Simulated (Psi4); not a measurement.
**SCAN/cc-pVDZ run of GeHCl3 (SMILES [Cl][GeH]([Cl])[Cl])**

Aim: the vertical singlet–triplet gap of GeHCl3 at SCAN/cc-pVDZ, from 2 runs. Input form: a Python script.

Program for the calculation: Psi4 1.11.

2 further runs of the same task are left out: 1 that didn't finish, 1 set aside as unsound or not needed. Runs told in other sessions of the task aren't counted.

## Step 1: Starting point

GeHCl3: 5 atoms, total charge 0, spin state singlet. As SMILES, `[Cl][GeH]([Cl])[Cl]`. Geometry: relaxed at PBE0-D4/def2-TZVP.

Bond lengths: Cl1–Ge2 2.126 Å, Ge2–Cl3 2.126 Å, Ge2–Cl4 2.126 Å, Ge2–H5 1.525 Å. Angles: Cl1–Ge2–Cl3 108.5°, Cl1–Ge2–Cl4 108.5°, Cl3–Ge2–Cl4 108.5°, Cl1–Ge2–H5 110.4°, Cl3–Ge2–H5 110.5°, Cl4–Ge2–H5 110.5°.

## Step 2: A single-point energy at SCAN/cc-pVDZ

File cl3geh.py:

```python
import psi4

psi4.set_memory('1600 MB')
psi4.set_num_threads(1)
psi4.set_output_file('output.dat', False)

mol = psi4.geometry("""
0 1
Cl    -1.177700    -0.012800     1.700700
Ge     0.102400     0.090600     0.006200
Cl     1.117900    -1.767600    -0.185300
Cl    -1.095100     0.385600    -1.725800
H      1.102600     1.230700     0.163000
symmetry c1
""")

psi4.set_options({
    'basis': 'cc-pVDZ',
    'reference': 'rks',
    'puream': True,
    'scf_type': 'pk',
    'dft_radial_points': 99,
    'dft_spherical_points': 590,
})

e = psi4.energy("scan")
print('E =', round(e, 9))
```

Started as:

```sh
python cl3geh.py
```

output.dat:

```text
[...]
  Running in c1 symmetry.
[...]
  Nuclear repulsion =  559.185580250140447
[...]
  Multiplicity = 1
[...]
  Nalpha       = 42
  Nbeta        = 42
[...]
    Number of basis functions: 86
[...]
   @RKS iter   1: -3457.95212860229003   -2.60277e+00   1.31731e-02 ADIIS/DIIS
[...]
   @RKS iter   8: -3458.58516686238727   -1.90939e-08   4.05336e-07 DIIS
[...]
    Orbital Energies [Eh]
    ---------------------
    Doubly Occupied:
       1A   -398.405856     2A   -101.257707     3A   -101.257705
       4A   -101.257670     5A    -49.764757     6A    -44.245553
       7A    -44.245552     8A    -44.244076     9A     -9.388493
      10A     -9.388459    11A     -9.388432    12A     -7.133762
      13A     -7.133758    14A     -7.133727    15A     -7.126334
      16A     -7.126332    17A     -7.126299    18A     -7.126240
      19A     -7.126236    20A     -7.126203    21A     -6.284592
      22A     -4.433087    23A     -4.433086    24A     -4.428361
      25A     -1.240420    26A     -1.240420    27A     -1.235975
      28A     -1.235330    29A     -1.235325    30A     -0.832969
      31A     -0.796199    32A     -0.796181    33A     -0.545121
      34A     -0.406230    35A     -0.403418    36A     -0.403387
[...]
  @RKS Final Energy: -3458.58516686238727
   => Energetics <=
    Nuclear Repulsion Energy =            559.1855802501404469
    One-Electron Energy =               -5915.2401750433828056
    Two-Electron Energy =                2061.9933312646012382
    DFT Exchange-Correlation Energy =    -164.5239033337460626
    Empirical Dispersion Energy =           0.0000000000000000
    VV10 Nonlocal Energy =                  0.0000000000000000
    Total Energy =                      -3458.5851668623872683
[...]
 Multipole Moments:
 ------------------------------------------------------------------------------------
     Multipole            Electronic (a.u.)      Nuclear  (a.u.)        Total (a.u.)
 ------------------------------------------------------------------------------------
 L = 1.  Multiply by 2.5417464519 to convert [e a0] to [Debye]
 Dipole X            :          1.2479235           -0.8405712            0.4073523
 Dipole Y            :          1.4219280           -0.9581349            0.4637931
 Dipole Z            :          0.1954004           -0.1315090            0.0638914
 Magnitude           :                                                    0.6205820
[...]
```

On the terminal:

```text
E = -3458.585166862
```

Run time: 78 s. Hardware: 1 thread of Intel Xeon Platinum 8223CL at 3.00GHz (Skylake/Cascade Lake), shared host; peak memory 1 GiB.

## Step 3: The triplet

File run.py:

```python
import psi4

psi4.set_memory(1600000000)
psi4.set_num_threads(1)
psi4.set_output_file('output.dat', False)

mol = psi4.geometry("""
0 3
Cl    -1.177700    -0.012800     1.700700
Ge     0.102400     0.090600     0.006200
Cl     1.117900    -1.767600    -0.185300
Cl    -1.095100     0.385600    -1.725800
H      1.102600     1.230700     0.163000
symmetry c1
""")

psi4.set_options({
    'reference': 'uks',
    'puream': True,
    'scf_type': 'pk',
    'dft_radial_points': 99,
    'dft_spherical_points': 590,
    'maxiter': 100,
})

E, wfn = psi4.energy('scan/cc-pVDZ', molecule=mol, return_wfn=True)
print('E =', round(E, 9))
```

Started as:

```sh
python run.py
```

output.dat:

```text
[...]
  Running in c1 symmetry.
[...]
  Nuclear repulsion =  559.185580250140447
[...]
  Multiplicity = 3
[...]
  Nalpha       = 43
  Nbeta        = 41
[...]
    Number of basis functions: 86
[...]
   @UKS iter   1: -3457.66228840698523   -2.31293e+00   1.35982e-02 ADIIS/DIIS
[...]
   @UKS iter  21: -3458.36809249252110   -2.08643e-08   4.39383e-07 DIIS
[...]
   @S^2 Observed:                2.005155023E+00
[...]
    Orbital Energies [Eh]
    ---------------------
    Alpha Occupied:
       1A   -398.356069     2A   -101.261277     3A   -101.261276
       4A   -101.261260     5A    -49.718689     6A    -44.199423
       7A    -44.199422     8A    -44.199105     9A     -9.392364
      10A     -9.392326    11A     -9.392311    12A     -7.138207
      13A     -7.138201    14A     -7.138186    15A     -7.132581
      16A     -7.132570    17A     -7.132553    18A     -7.129144
      19A     -7.129142    20A     -7.129124    21A     -6.237702
      22A     -4.385951    23A     -4.385948    24A     -4.384352
      25A     -1.197760    26A     -1.197754    27A     -1.196473
      28A     -1.193880    29A     -1.193875    30A     -0.839057
      31A     -0.805491    32A     -0.805483    33A     -0.557492
      34A     -0.421348    35A     -0.407232    36A     -0.407218
[...]
  @UKS Final Energy: -3458.36809249252110
   => Energetics <=
    Nuclear Repulsion Energy =            559.1855802501404469
    One-Electron Energy =               -5916.2327814399122872
    Two-Electron Energy =                2063.2102528461596194
    DFT Exchange-Correlation Energy =    -164.5311441489088793
    Empirical Dispersion Energy =           0.0000000000000000
    VV10 Nonlocal Energy =                  0.0000000000000000
    Total Energy =                      -3458.3680924925211002
  UHF NO Occupations:
  HONO-2 :   41  A 1.9982890
  HONO-1 :   42  A 1.0000000
[...]
 Multipole Moments:
 ------------------------------------------------------------------------------------
     Multipole            Electronic (a.u.)      Nuclear  (a.u.)        Total (a.u.)
 ------------------------------------------------------------------------------------
 L = 1.  Multiply by 2.5417464519 to convert [e a0] to [Debye]
 Dipole X            :          1.1098502           -0.8405712            0.2692790
 Dipole Y            :          1.2643728           -0.9581349            0.3062379
 Dipole Z            :          0.1738036           -0.1315090            0.0422946
 Magnitude           :                                                    0.4099776
[...]
```

The script printed:

```text
E = -3458.368092493
```

Wall time 2.2 min (1 thread of Intel Xeon Platinum 8223CL at 3.00GHz (Skylake/Cascade Lake), shared host); peak memory 1 GiB.

## Step 4: Outcome

Level: SCAN/cc-pVDZ.

```
                                        quantity           value
                           singlet: total energy  -3458.58517 Eh
                          singlet: dipole moment          1.58 D
                            singlet: HOMO energy        -8.28 eV
                            singlet: LUMO energy        -2.21 eV
                          singlet: HOMO–LUMO gap         6.07 eV
                           triplet: total energy  -3458.36809 Eh
                          triplet: dipole moment          1.04 D
     triplet: HOMO energy (highest over α and β)        -2.66 eV
                                   triplet: ⟨S²⟩           2.005
vertical energy of the triplet above the singlet        5.907 eV
```

At this shape the triplet lies 5.91 eV (136 kcal/mol) above the singlet.
